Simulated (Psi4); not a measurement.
# SiCl3F (SMILES F[Si](Cl)(Cl)Cl), step by step, part 2 of 2

Psi4 1.11.

## 4. The doublet cation: a structure relaxation at U-r2SCAN-3c/def2-mTZVPP (density fitting) (run 3)

Input file calc.dat:

```
memory 1600 mb

molecule {
  1 2
  F      0.912821    -0.917842     1.048063
  Si     0.064366    -0.040760     0.036502
  Cl    -1.616992     0.593698     0.987457
  Cl    -0.419371    -1.195005    -1.565970
  Cl     1.195637     1.544474    -0.545144
  symmetry c1
}

set {
  reference uks
}

E, wfn = opt("r2scan-3c", return_wfn=True)
```

The run is started by

```sh
$ psi4 -i calc.dat -o calc.out -n 1
```

calc.out:

```text
Psi4 1.11 release

gradient() will perform analytic gradient computation.

   => Loading Basis Set <=

    Name: DEF2-MTZVPP
    Role: ORBITAL
    Keyword: BASIS

   => R2SCAN3C: Empirical Dispersion <=

        a1 =       0.420000
        a2 =       5.650000
       alp =      16.000000
        s6 =       1.000000
        s8 =       0.000000
        s9 =       2.000000
        ga =       2.000000
        gc =       1.000000
        wf =       6.000000

         ---------------------------------------------------------
                                   SCF
                              UKS Reference
                        1 Threads,   1525 MiB Core
         ---------------------------------------------------------

  ==> Geometry <==

    Molecular point group: c1
    Full point group: C1

    Geometry (in Angstrom), charge = 1, multiplicity = 2:

       Center              X                  Y                   Z               Mass
    ------------   -----------------  -----------------  -----------------  -----------------
         F            0.980349258738    -1.012676191294     1.168948111349    18.998403162730
         SI           0.131894258738    -0.135594191294     0.157387111349    27.976926534650
         CL          -1.549463741262     0.498863808706     1.108342111349    34.968852682000
         CL          -0.351842741262    -1.289839191294    -1.445084888651    34.968852682000
         CL           1.263165258738     1.449639808706    -0.424258888651    34.968852682000

  Running in c1 symmetry.

  Rotational constants: A =      0.06087  B =      0.06083  C =      0.04321 [cm^-1]
  Rotational constants: A =   1824.97431  B =   1823.53397  C =   1295.29361 [MHz]
  Nuclear repulsion =  447.689544340512271

  Charge       = 1
  Multiplicity = 2
  Electrons    = 73
  Nalpha       = 37
  Nbeta        = 36

  ==> Algorithm <==

  SCF Algorithm Type is DF.
  DIIS enabled.
  MOM disabled.
  Fractional occupation disabled.
  Guess Type is SAD.
  Energy threshold   = 1.00e-08
  Density threshold  = 1.00e-08
  Integral threshold = 1.00e-12

  ==> Primary Basis <==

  Basis Set: DEF2-MTZVPP
    Blend: DEF2-MTZVPP
    Number of shells: 54
    Number of basis functions: 132
    Number of Cartesian functions: 142
    Spherical Harmonics?: true
    Max angular momentum: 2

  ==> DFT Potential <==

   => LibXC <=

    Version 7.1.2

   => Composite Functional: R2SCAN3C <=

    Deriv               =              1
    GGA                 =           TRUE
    Meta                =           TRUE

    Exchange Hybrid     =          FALSE
    MP2 Hybrid          =          FALSE

   => Exchange Functionals <=

    1.0000   XC_MGGA_X_R2SCAN

   => Correlation Functionals <=

    1.0000   XC_MGGA_C_R2SCAN

   => LibXC Density Thresholds  <==

    XC_MGGA_C_R2SCAN:  1.00E-15
    XC_MGGA_X_R2SCAN:  1.00E-11

   => Molecular Quadrature <=

    Radial Scheme          =       TREUTLER
    Pruning Scheme         =           NONE
    Nuclear Scheme         =       TREUTLER

    Blocking Scheme        =         OCTREE
    BS radius alpha        =              1
    Pruning alpha          =              1
    Radial Points          =             75
    Spherical Points       =            302
    Total Points           =         106296
    Total Blocks           =            859
    Max Points             =            256
    Max Functions          =            122
    Weights Tolerance      =       1.00E-15

   => Loading Basis Set <=

    Name: (DEF2-MTZVPP AUX)
    Role: JKFIT
    Keyword: DF_BASIS_SCF

  ==> Integral Setup <==

  DFHelper Memory: AOs need 0.079 GiB; user supplied 0.390 GiB.
  SCF_SUBTYPE=INCORE selected. In-core MEM_DF algorithm will be used.
  Using in-core AOs.

  ==> MemDFJK: Density-Fitted J/K Matrices <==

    J tasked:                   Yes
    K tasked:                    No
    wK tasked:                   No
    Memory [MiB]:               399
    Algorithm:                 Core
    Schwarz Cutoff:           1E-12
    Mask sparsity (%):       4.2700
    Fitting Condition:        1E-10

   => Auxiliary Basis Set <=

  Basis Set: (DEF2-MTZVPP AUX)
    Blend: DEF2-UNIVERSAL-JKFIT
    Number of shells: 177
    Number of basis functions: 589
    Number of Cartesian functions: 713
    Spherical Harmonics?: true
    Max angular momentum: 4

  Cached 100.0% of DFT collocation blocks in 0.727 [GiB].

  Minimum eigenvalue in the overlap matrix is 2.5603010499E-03.
  Reciprocal condition number of the overlap matrix is 5.6286458588E-04.
    Using symmetric orthogonalization.

  ==> Pre-Iterations <==

  SCF Guess: Superposition of Atomic Densities via on-the-fly atomic UHF (no occupation information).

   -------------------------
    Irrep   Nso     Nmo
   -------------------------
     A        132     132
   -------------------------
    Total     132     132
   -------------------------

  ==> Iterations <==

                           Total Energy        Delta E     RMS |[F,P]|

   @DF-UKS iter SAD: -1770.04881849380536   -1.77005e+03   0.00000e+00
[... 3 lines left out ...]
   @DF-UKS iter   4: -1769.65602503707669   -1.09517e-02   7.95086e-04 DIIS/ADIIS
[... 3 lines left out ...]
   @DF-UKS iter   8: -1769.66425586833088   -2.78495e-03   5.95685e-05 DIIS
[... 3 lines left out ...]
   @DF-UKS iter  12: -1769.66429564300483   -1.39168e-07   1.84572e-06 DIIS
[... 3 lines left out ...]
   @DF-UKS iter  16: -1769.66429569923207    4.09273e-12   5.24672e-08 DIIS
[... 11 lines left out ...]
   @S^2 Expected:                7.500000000E-01
[... 40 lines left out ...]
    Final Occupation by Irrep:
[... 12 lines left out ...]
    Two-Electron Energy =                1220.2460565274679993
[... 3 lines left out ...]
    Total Energy =                      -1769.6642956992764084
[... 99 lines left out ...]
    Weights Tolerance      =       1.00E-15
[... 56 lines left out ...]
	  Convergence Criteria     1.00e-06 *    3.00e-04 *             o    1.20e-03 *             o~
[... 140 lines left out ...]
   @DF-UKS iter   1: -1769.66546752329532   -3.45561e-03   9.33077e-05 DIIS
[... 3 lines left out ...]
   @DF-UKS iter   5: -1769.66553975711145   -2.96364e-05   6.68057e-06 DIIS
[... 3 lines left out ...]
   @DF-UKS iter   9: -1769.66554027318489   -3.98677e-09   1.01461e-07 DIIS
[... 3 lines left out ...]
  Energy and wave function converged.
[... 11 lines left out ...]
   @S   Expected:                5.000000000E-01
[... 13 lines left out ...]
    Nuclear Repulsion Energy =            448.1905039595795870
[... 3 lines left out ...]
    Empirical Dispersion Energy =           0.0030224686119375
[... 26 lines left out ...]
 Dipole Y            :          0.0169395            0.3403822            0.3573217
[... 93 lines left out ...]
	Measures of convergence in internal coordinates in au.
[... 113 lines left out ...]
                           Total Energy        Delta E     RMS |[F,P]|
[... 4 lines left out ...]
   @DF-UKS iter   3: -1769.66610192614348   -2.68863e-04   8.50488e-05 DIIS
[... 3 lines left out ...]
   @DF-UKS iter   7: -1769.66621034843024   -6.41841e-07   2.04057e-06 DIIS
[... 3 lines left out ...]
   @DF-UKS iter  11: -1769.66621040863743   -1.10731e-10   3.31949e-08 DIIS
[... 11 lines left out ...]
   @Spin Contamination Metric:   3.329265583E-03
[... 3 lines left out ...]
   @S   Observed:                5.000000000E-01
[... 13 lines left out ...]
    One-Electron Energy =               -3324.3589496145696103
[... 3 lines left out ...]
    VV10 Nonlocal Energy =                  0.0000000000000000
[... 26 lines left out ...]
 Dipole Z            :          0.0192035           -0.3784224           -0.3592189
[... 97 lines left out ...]
	   Step    Total Energy     Delta E     Max Force     RMS Force      Max Disp      RMS Disp
[... 93 lines left out ...]
   @DF-UKS iter   0: -1769.66522631775524   -1.76967e+03   6.36623e-05
[... 3 lines left out ...]
   @DF-UKS iter   4: -1769.66622931746383   -8.37753e-06   2.56958e-06 DIIS
[... 3 lines left out ...]
   @DF-UKS iter   8: -1769.66622940286447   -7.88987e-10   8.23054e-08 DIIS
[... 11 lines left out ...]
   @Spin Contamination Metric:   3.331697315E-03
[... 3 lines left out ...]
   @S   Observed:                5.000000000E-01
[... 13 lines left out ...]
    One-Electron Energy =               -3323.9744877417533644
[... 3 lines left out ...]
    VV10 Nonlocal Energy =                  0.0000000000000000
[... 26 lines left out ...]
 Dipole Z            :          0.0172157           -0.3793087           -0.3620929
[... 97 lines left out ...]
	   Step    Total Energy     Delta E     Max Force     RMS Force      Max Disp      RMS Disp
[... 104 lines left out ...]
   @DF-UKS iter   0: -1769.66549306231354   -1.76967e+03   2.47922e-05
[... 3 lines left out ...]
   @DF-UKS iter   4: -1769.66622748544364   -1.22222e-06   9.23535e-07 DIIS
[... 3 lines left out ...]
   @DF-UKS iter   8: -1769.66622749417616   -4.92946e-10   4.36091e-08 DIIS
[... 11 lines left out ...]
   @Spin Contamination Metric:   3.332351969E-03
[... 3 lines left out ...]
   @S   Observed:                5.000000000E-01
[... 37 lines left out ...]
    Final Occupation by Irrep:
              A
    DOCC [    36 ]
    SOCC [     1 ]
    NA   [    37 ]
    NB   [    36 ]

  @DF-UKS Final Energy: -1769.66622749420617

   => Energetics <=

    Nuclear Repulsion Energy =            448.6961504448818232
    One-Electron Energy =               -3323.8251137598113019
    Two-Electron Energy =                1221.2187657189870151
    DFT Exchange-Correlation Energy =    -115.7589509103672754
    Empirical Dispersion Energy =           0.0029210121036650
    VV10 Nonlocal Energy =                  0.0000000000000000
    Total Energy =                      -1769.6662274942061686

  UHF NO Occupations:
  HONO-2 :   35  A 1.9994729
  HONO-1 :   36  A 1.9994721
  HONO-0 :   37  A 1.0000000
  LUNO+0 :   38  A 0.0005279
  LUNO+1 :   39  A 0.0005271
  LUNO+2 :   40  A 0.0001499
  LUNO+3 :   41  A 0.0001437

Computation Completed

Properties will be evaluated at   0.000000,   0.000000,   0.000000 [a0]

Properties computed using the SCF density matrix

 Multipole Moments:

 ------------------------------------------------------------------------------------
     Multipole            Electronic (a.u.)      Nuclear  (a.u.)        Total (a.u.)
 ------------------------------------------------------------------------------------

 L = 1.  Multiply by 2.5417464519 to convert [e a0] to [Debye]
 Dipole X            :          0.0140918           -0.3178542           -0.3037624
 Dipole Y            :         -0.0142888            0.3287104            0.3144216
 Dipole Z            :          0.0173971           -0.3792417           -0.3618446
 Magnitude           :                                                    0.5675069

 ------------------------------------------------------------------------------------

	total time  =         17 seconds =       0.28 minutes

         ------------------------------------------------------------
                                   SCF GRAD
         ------------------------------------------------------------

  ==> Geometry <==

    Molecular point group: c1
    Full point group: C1

    Geometry (in Angstrom), charge = 1, multiplicity = 2:

       Center              X                  Y                   Z               Mass
    ------------   -----------------  -----------------  -----------------  -----------------
         F            1.008878030648    -1.043211526049     1.203491891511    18.998403162730
         SI           0.175165972248    -0.181075180785     0.208858811585    27.976926534650
         CL          -1.543359166266     0.512446530035     1.065814959856    34.968852682000
         CL          -0.365993140584    -1.248162919261    -1.445575773412    34.968852682000
         CL           1.221091890528     1.447357700774    -0.441188390780    34.968852682000

  Nuclear repulsion =  448.696150444881823

   => Molecular Quadrature <=

    Radial Scheme          =       TREUTLER
    Pruning Scheme         =           NONE
    Nuclear Scheme         =       TREUTLER

    Blocking Scheme        =         OCTREE
    BS radius alpha        =              1
    Pruning alpha          =              1
    Radial Points          =             75
    Spherical Points       =            302
    Total Points           =         106353
    Total Blocks           =            864
    Max Points             =            256
    Max Functions          =            121
    Weights Tolerance      =       1.00E-15

  -Total Gradient:
     Atom            X                  Y                   Z
    ------   -----------------  -----------------  -----------------
       1        0.000028658656    -0.000065622354     0.000018874178
       2       -0.000013448104     0.000073198421    -0.000034535332
       3        0.000028816067     0.000074837978     0.000041460827
       4       -0.000092978350    -0.000004454011    -0.000029523382
       5       -0.000003987072    -0.000033784143     0.000023675449

	total time  =          4 seconds =       0.07 minutes

    			-----------------------------------------

    			 OPTKING 3.0: for geometry optimizations

    			        with contributions from

    			-----------------------------------------

	                            ===> Fragment 1 <==

	 Z (Atomic Numbers)          Masses                          Geom
	       9.000000            18.998403          1.90650317 -1.97138408  2.27427007
	      14.000000            27.976927          0.33101571 -0.34218250  0.39468595
	      17.000000            34.968853         -2.91652614  0.96838360  2.01409837
	      17.000000            34.968853         -0.69162680 -2.35868608 -2.73174231
	      17.000000            34.968853          2.30752925  2.73510966 -0.83372523

	 - Coordinate -           - BOHR/RAD -       - ANG/DEG -
	 R(1,2)           =         2.944367           1.558092
	 R(2,3)           =         3.858317           2.041733
	 R(2,4)           =         3.858321           2.041735
[... 18 lines of this table left out ...]
	 O(5,2,3,4)       =        -1.052397         -60.297902

	        --- Internal Coordinate Step in ANG or DEG, aJ/ANG or AJ/DEG ---
	-------------------------------------------------------------------------------
	           Coordinate      Previous         Force          Change          New
	           ----------      --------        ------          ------        ------
	               R(1,2)       1.55809       -0.00059       -0.00007       1.55802
	               R(2,3)       2.04173       -0.00005       -0.00001       2.04172
	               R(2,4)       2.04174       -0.00043       -0.00009       2.04165
[... 18 lines of this table left out ...]
	           O(5,2,3,4)     -60.29790        0.00000       -0.00100     -60.29890
	-------------------------------------------------------------------------------

	                                 ==> Convergence Check <==

	Measures of convergence in internal coordinates in au.

	Criteria marked as inactive (o), active & met (*), and active & unmet ( ).

	----------------------------------------------------------------------------------------------
	   Step    Total Energy     Delta E     Max Force     RMS Force      Max Disp      RMS Disp
	----------------------------------------------------------------------------------------------
	  Convergence Criteria     1.00e-06 *    3.00e-04 *             o    1.20e-03 *             o
	----------------------------------------------------------------------------------------------
	     5   -1769.66622749    1.91e-06      7.17e-05 *    2.47e-05 o    2.01e-04 *    1.12e-04 o  ~
	----------------------------------------------------------------------------------------------

Next Geometry in Ang
	Fragment 1 (Ang)

	    F   1.0088018780  -1.0431520553   1.2035426070
	   Si   0.1751682408  -0.1810654631   0.2089147279
	   Cl  -1.5434255920   0.5122681759   1.0658614248
	   Cl  -0.3659625940  -1.2479710364  -1.4455399470
	   Cl   1.2212016537   1.4472749837  -0.4413773139

    Final optimized geometry and variables:
    Molecular point group: c1
    Full point group: C1

    Geometry (in Angstrom), charge = 1, multiplicity = 2:

    F            1.008878030648    -1.043211526049     1.203491891511
    SI           0.175165972248    -0.181075180785     0.208858811585
    CL          -1.543359166266     0.512446530035     1.065814959856
    CL          -0.365993140584    -1.248162919261    -1.445575773412
    CL           1.221091890528     1.447357700774    -0.441188390780

    Psi4 run time: 0:01:51.61

[set-up sections that repeat, and orbital energies of the middle runs, are left out above]
```

On the terminal:

```text
Optimizer: Optimization complete!
```

Run time: 1.9 min. Hardware: 1 thread of Intel Xeon at 2.60GHz (Ice Lake), shared host; peak memory 1.1 GiB.

Steps, from the record of the run:

| step | energy from the first frame kept (eV) | largest force (eV/Å) |
| --- | --- | --- |
| 0 | 0.0000 | 1.5715 |
| 1 | -0.0339 | 0.8192 |
| 2 | -0.0521 | 0.1673 |
| 3 | -0.0526 | 0.0337 |
| 4 | -0.0526 | 0.0050 |

After the run. Bond lengths: F1–Si2 1.558 Å, Si2–Cl3 2.042 Å, Si2–Cl4 2.042 Å, Si2–Cl5 2.042 Å. Angles: F1–Si2–Cl3 111.7°, F1–Si2–Cl4 111.7°, F1–Si2–Cl5 111.7°, Cl3–Si2–Cl4 107.1°, Cl3–Si2–Cl5 107.1°, Cl4–Si2–Cl5 107.1°.

## 5. A single-point energy at r2SCAN-3c/def2-mTZVPP (density fitting) (run 4)

Input file job.py:

```python
import psi4

psi4.set_memory('1600 MB')
psi4.set_num_threads(1)
psi4.set_output_file('run.log', False)

geom = psi4.geometry("""
F      0.941350    -0.948377     1.082607
Si     0.107638    -0.086241     0.087974
Cl    -1.610887     0.607281     0.944930
Cl    -0.433521    -1.153329    -1.566461
Cl     1.153564     1.542192    -0.562074
""")

psi4.set_options({
    'reference': 'rks',
})

E = psi4.energy('r2scan-3c', molecule=geom)
print(f'total energy {E:.8f} hartree = {E * 27.211386:.5f} eV')
```

The run is started by

```sh
$ python job.py
```

run.log (excerpt; [...] marks lines left out):

```text
[...]
  Running in c1 symmetry.
[...]
  Nuclear repulsion =  448.696120319259421
[...]
  Multiplicity = 1
[...]
  Nalpha       = 37
  Nbeta        = 37
[...]
    Number of basis functions: 132
[...]
   @DF-RKS iter   1: -1769.98789568229517    6.33750e-02   4.12550e-03 DIIS/ADIIS
[...]
   @DF-RKS iter   9: -1770.08327076053956   -1.21845e-08   1.07360e-07 DIIS
[...]
    Orbital Energies [Eh]
    ---------------------
    Doubly Occupied:
       1A   -101.242428     2A   -101.242419     3A   -101.242394
       4A    -66.002045     5A    -24.533400     6A     -9.398774
       7A     -9.398767     8A     -9.398742     9A     -7.142538
      10A     -7.142529    11A     -7.142507    12A     -7.135628
      13A     -7.135624    14A     -7.135593    15A     -7.135536
      16A     -7.135523    17A     -7.135504    18A     -5.348900
      19A     -3.691633    20A     -3.691631    21A     -3.691239
      22A     -1.208046    23A     -0.845259    24A     -0.809822
      25A     -0.809791    26A     -0.551785    27A     -0.473305
      28A     -0.463869    29A     -0.463862    30A     -0.403479
      31A     -0.403458    32A     -0.355755    33A     -0.346666
      34A     -0.346650    35A     -0.320699    36A     -0.320674
[...]
  @DF-RKS Final Energy: -1770.08327076053956
   => Energetics <=
    Nuclear Repulsion Energy =            448.6961203192594212
    One-Electron Energy =               -3340.7644489868885103
    Two-Electron Energy =                1238.1146492781340385
    DFT Exchange-Correlation Energy =    -116.1324655507014256
    Empirical Dispersion Energy =           0.0028741796567277
    VV10 Nonlocal Energy =                  0.0000000000000000
    Total Energy =                      -1770.0832707605395626
[...]
 Multipole Moments:
 ------------------------------------------------------------------------------------
     Multipole            Electronic (a.u.)      Nuclear  (a.u.)        Total (a.u.)
 ------------------------------------------------------------------------------------
 L = 1.  Multiply by 2.5417464519 to convert [e a0] to [Debye]
 Dipole X            :          0.3052930           -0.3178542           -0.0125612
 Dipole Y            :         -0.3153588            0.3287102            0.0133514
 Dipole Z            :          0.3637754           -0.3792416           -0.0154662
 Magnitude           :                                                    0.0239843
[...]
```

The script printed:

```text
total energy -1770.08327076 hartree = -48166.41913 eV
```

Wall time 13 s (1 thread of Intel Xeon at 2.60GHz (Ice Lake), shared host); peak memory 1.1 GiB.

## 6. Summary of results

The summary covers parts 1 to 2.

| quantity | value |
| --- | --- |
| run 1, r2SCAN-3c/def2-mTZVPP: total energy at the end | -1770.08557 Eh |
| run 1, r2SCAN-3c/def2-mTZVPP: dipole moment | 0.49 D |
| run 1, r2SCAN-3c/def2-mTZVPP: HOMO energy | -8.56 eV |
| run 1, r2SCAN-3c/def2-mTZVPP: LUMO energy | -1.20 eV |
| run 1, r2SCAN-3c/def2-mTZVPP: HOMO–LUMO gap | 7.37 eV |
| doublet cation, run 2: total energy | -1769.66430 Eh |
| doublet cation, run 2: HOMO energy (highest over α and β) | -14.70 eV |
| doublet cation, run 2: LUMO energy (lowest over α and β) | -14.35 eV |
| doublet cation, run 2: ⟨S²⟩ | 0.753 |
| doublet cation, run 3: total energy at the end | -1769.66623 Eh |
| doublet cation, run 3: HOMO energy (highest over α and β) | -14.62 eV |
| doublet cation, run 3: LUMO energy (lowest over α and β) | -14.25 eV |
| doublet cation, run 3: ⟨S²⟩ | 0.753 |
| run 4, r2SCAN-3c/def2-mTZVPP: total energy | -1770.08327 Eh |
| run 4, r2SCAN-3c/def2-mTZVPP: dipole moment | 0.06 D |
| run 4, r2SCAN-3c/def2-mTZVPP: HOMO energy | -8.44 eV |
| run 4, r2SCAN-3c/def2-mTZVPP: LUMO energy | -1.16 eV |
| run 4, r2SCAN-3c/def2-mTZVPP: HOMO–LUMO gap | 7.27 eV |
| adiabatic ionisation energy (to the doublet cation, no zero-point term) | 11.411 eV |

**Reading.** The adiabatic ionisation energy (to the doublet cation, no zero-point term) is 11.41 eV (263 kcal/mol). The optimisation (run 1, r2SCAN-3c/def2-mTZVPP) took 7 steps and changed the energy by -0.615 eV. The optimisation (doublet cation, run 3) took 5 steps and changed the energy by -0.053 eV.
